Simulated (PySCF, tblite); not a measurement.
**C₄H₁₁BGe₂O: geometry, infrared bands and NMR shifts**

Wanted: the infrared bands and NMR shifts of C₄H₁₁BGe₂O (`C#CB[C@@H]([GeH3])O[CH2][GeH3]`), by calculation.

The runs use tblite 0.8.0 and PySCF 2.14.0, with density-fitted response routines of our own; the level of theory stands in each step. All values are computed, except where a source is named. Atoms are numbered from 0 throughout.

## 1. The molecule as given

19 atoms, charge 0, multiplicity 1; geometry from: force field or distance geometry start.

Bonds of the start (Å): C0–C1 1.20, C1–B2 1.55, B2–C3 1.59, C3–Ge4 1.95, C3–O5 1.39, O5–C6 1.38, C6–Ge7 1.93, C0–H8 1.07, B2–H9 1.19, C3–H10 1.11, Ge4–H11 1.54, Ge4–H12 1.57, Ge4–H13 1.54, C6–H14 1.12, C6–H15 1.09, Ge7–H16 1.55, Ge7–H17 1.55, Ge7–H18 1.56.

## 2. Optimising the geometry with GFN2-xTB

Job settings and geometry (Å):

```
{"job": {"kind": "relax", "xc": "GFN2-xTB", "basis": "xTB"}, "charge": 0, "multiplicity": 1}
C     -2.150500     2.975300    -0.959100
C     -1.885800     2.126500    -0.151800
B     -1.519400     1.030700     0.886400
C     -0.433900    -0.047500     0.471000
Ge    -1.277200    -1.788100     0.243500
O      0.153600     0.282700    -0.740400
C      1.507000     0.526900    -0.636600
Ge     2.528800    -0.970300     0.022400
H     -2.407800     3.734900    -1.661500
H     -2.280200     0.865800     1.791700
H      0.298700    -0.068600     1.310600
H     -0.410000    -2.608200    -0.727900
H     -2.658200    -1.524100    -0.447500
H     -1.504500    -2.535800     1.568800
H      1.642200     1.371700     0.092100
H      1.875000     0.784300    -1.626900
H      1.964700    -2.337200    -0.454400
H      2.569900    -0.928400     1.567500
H      3.977900    -0.881400    -0.555400
```

Started as:

```bash
$ OMP_NUM_THREADS=1 python probes_run.py task.json out
```

This one command runs all jobs of the session in turn.

**Question.** This job is followed by: GFN2-xTB harmonic vibrations, gas phase; GIAO PBE0/pcSseg-1 NMR shielding, non-relativistic, gas phase. Predict these results of the whole session: strongest single infrared mode (GFN2-xTB); zero-point energy (GFN2-xTB); ¹³C shifts against TMS (PBE0/pcSseg-1); ¹H shifts against TMS (PBE0/pcSseg-1, means over atoms taken as alike); ¹¹B shifts against BF3·OEt2 (PBE0/pcSseg-1); ⁷³Ge shifts against GeMe4 (PBE0/pcSseg-1); ¹⁷O shifts against H2O (PBE0/pcSseg-1).

The runs gave:

```
                                                              quantity                                         value
                             strongest single infrared mode (GFN2-xTB)                         2054 cm⁻¹, 801 km/mol
                                          zero-point energy (GFN2-xTB)                                 76.5 kcal/mol
                                ¹³C shifts against TMS (PBE0/pcSseg-1)                   137.2, 95.9, 90.0, 66.2 ppm
¹H shifts against TMS (PBE0/pcSseg-1, means over atoms taken as alike)  6.45, 4.91, 4.85, 4.81, 4.45, 3.78, 3.54 ppm
                           ¹¹B shifts against BF3·OEt2 (PBE0/pcSseg-1)                                      64.3 ppm
                             ⁷³Ge shifts against GeMe4 (PBE0/pcSseg-1)                                -232, -269 ppm
                                ¹⁷O shifts against H2O (PBE0/pcSseg-1)                                      35.6 ppm
```

In words: Relaxing lowered the energy by 0.686 eV in 168 steps; the close pair that moved most is Ge4–H12, from 1.567 to 1.492 Å. All 51 modes are real, so the xTB geometry is a minimum. The strongest single mode, at 2054 cm⁻¹, moves mainly H11 and H13. Unscaled tight-binding wavenumbers are off by several per cent, some by more. Its intensities can rank the bands wrongly. At PBE0/pcSseg-1: Shielding is most anisotropic at C1 (span 308 ppm, paramagnetic term -164 ppm). Spin-orbit coupling is left out, which matters for shieldings and couplings at and beside the heavy atoms.

Wall-clock, with 19 atoms in the input: PBE0/pcSseg-1 NMR shielding in PySCF, 90 s, on one thread of Arm Neoverse V2. Time covers all that its run computed. The hosts were shared with other jobs.
